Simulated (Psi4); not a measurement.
# CH3F2Ga (SMILES F[CH2][GaH][F]) at r2SCAN/def2-TZVP (density fitting, sweep point 2)

We compute the energy of CH3F2Ga. Input form: a Python script.

The results are computed with Psi4 1.11.

## 1. The system as given

CH3F2Ga has 7 atoms, charge 0, and is taken as a singlet. As SMILES, `F[CH2][GaH][F]`. The shape is that of a PBE0-D4/def2-TZVP optimisation.

Bond lengths: F1–C2 1.389 Å, C2–Ga3 1.980 Å, Ga3–F4 1.764 Å, C2–H5 1.095 Å, C2–H6 1.095 Å, Ga3–H7 1.554 Å. Angles: F1–C2–Ga3 111.3°, C2–Ga3–F4 111.5°, F1–C2–H5 108.5°, F1–C2–H6 108.5°, Ga3–C2–H5 110.5°, Ga3–C2–H6 110.5°, C2–Ga3–H7 133.4°, F4–Ga3–H7 115.1°, H5–C2–H6 107.3°.

## 2. A single-point energy at r2SCAN/def2-TZVP (density fitting, sweep point 2)

File run.py:

```python
import psi4

psi4.set_memory('1600 MB')
psi4.set_num_threads(1)
psi4.core.set_output_file('run.log', False)

molecule = psi4.geometry("""
F      0.512900     1.851500     0.293100
C     -0.284200     0.728200     0.470600
Ga     0.394400    -0.807000    -0.579600
F     -0.614100    -2.237100    -0.358800
H     -1.307500     0.976400     0.170700
H     -0.307900     0.483100     1.537500
H      1.606500    -0.995100    -1.533500
symmetry c1
""")

psi4.set_options(dict(basis='def2-TZVP', scf_type='df', guess='core'))

e_tot = psi4.energy('r2scan')
print(f'total energy {e_tot:.8f} hartree = {e_tot * 27.211386:.5f} eV')
```

Started as:

```
python run.py
```

run.log:

```text
=> Loading Basis Set <=

    Name: DEF2-TZVP
    Role: ORBITAL
    Keyword: BASIS

         ---------------------------------------------------------
                                   SCF
                              RKS Reference
                        1 Threads,   1525 MiB Core
         ---------------------------------------------------------

  ==> Geometry <==

    Molecular point group: c1
    Full point group: C1

    Geometry (in Angstrom), charge = 0, multiplicity = 1:

       Center              X                  Y                   Z               Mass
    ------------   -----------------  -----------------  -----------------  -----------------
         F            0.333785768036     2.292206149163     0.583181122297    18.998403162730
         C           -0.463314231964     1.168906149163     0.760681122297    12.000000000000
         GA           0.215285768036    -0.366293850837    -0.289518877703    68.925573500000
         F           -0.793214231964    -1.796393850837    -0.068718877703    18.998403162730
         H           -1.486614231964     1.417106149163     0.460781122297     1.007825032230
         H           -0.487014231964     0.923806149163     1.827581122297     1.007825032230
         H            1.427385768036    -0.554393850837    -1.243418877703     1.007825032230

[... 78 lines left out ...]
    Weights Tolerance      =       1.00E-15
[... 56 lines left out ...]
   @DF-RKS iter   1: -2008.54821235868326   -2.00855e+03   5.38995e-02 DIIS/ADIIS
[... 1 line left out ...]
   @DF-RKS iter   3: -2062.03019348461021   -3.43688e+02   6.90569e-02 DIIS/ADIIS
[... 1 line left out ...]
   @DF-RKS iter   5: -2161.83759074088994   -5.32861e+01   1.73554e-02 DIIS/ADIIS
[... 1 line left out ...]
   @DF-RKS iter   7: -2163.74142742167351   -1.02299e+01   8.01883e-03 DIIS/ADIIS
[... 1 line left out ...]
   @DF-RKS iter   9: -2164.33018433785901    2.39346e-02   3.88966e-03 DIIS/ADIIS
[... 1 line left out ...]
   @DF-RKS iter  11: -2164.45839355136377   -7.43832e-03   2.66264e-04 DIIS/ADIIS
[... 1 line left out ...]
   @DF-RKS iter  13: -2164.45905112431956   -3.25493e-04   2.94291e-05 DIIS
[... 1 line left out ...]
   @DF-RKS iter  15: -2164.45906702663979   -3.63342e-07   1.17063e-06 DIIS
[... 1 line left out ...]
  Energy and wave function converged.
[... 25 lines left out ...]

    Final Occupation by Irrep:
              A
    DOCC [    29 ]
    NA   [    29 ]
    NB   [    29 ]

  @DF-RKS Final Energy: -2164.45906703741093

   => Energetics <=

    Nuclear Repulsion Energy =            267.1723216236535450
    One-Electron Energy =               -3549.1627510937514671
    Two-Electron Energy =                1220.0198340566496427
    DFT Exchange-Correlation Energy =    -102.4884716239631643
    Empirical Dispersion Energy =           0.0000000000000000
    VV10 Nonlocal Energy =                  0.0000000000000000
    Total Energy =                      -2164.4590670374109322

Computation Completed

Properties will be evaluated at   0.000000,   0.000000,   0.000000 [a0]

Properties computed using the SCF density matrix

 Multipole Moments:

 ------------------------------------------------------------------------------------
     Multipole            Electronic (a.u.)      Nuclear  (a.u.)        Total (a.u.)
 ------------------------------------------------------------------------------------

 L = 1.  Multiply by 2.5417464519 to convert [e a0] to [Debye]
 Dipole X            :          1.5629770           -1.4874515            0.0755255
 Dipole Y            :         -3.2981167            3.6040037            0.3058870
 Dipole Z            :         -2.3333135            2.3888124            0.0554989
 Magnitude           :                                                    0.3199236

 ------------------------------------------------------------------------------------

	total time  =         28 seconds =       0.47 minutes
```

On the terminal:

```text
total energy -2164.45906704 hartree = -58897.93115 eV
```

Wall time 29 s (1 thread of Intel Xeon Platinum 8375C at 2.90GHz (Ice Lake), shared host); peak memory 0.94 GiB.

## 3. Outcome

At r2SCAN/def2-TZVP (density fitting, sweep point 2):

| quantity | value |
| --- | --- |
| total energy | -2164.45907 Eh |
| dipole moment | 0.81 D |
| HOMO energy | -7.17 eV |
| LUMO energy | -1.92 eV |
| HOMO–LUMO gap | 5.24 eV |
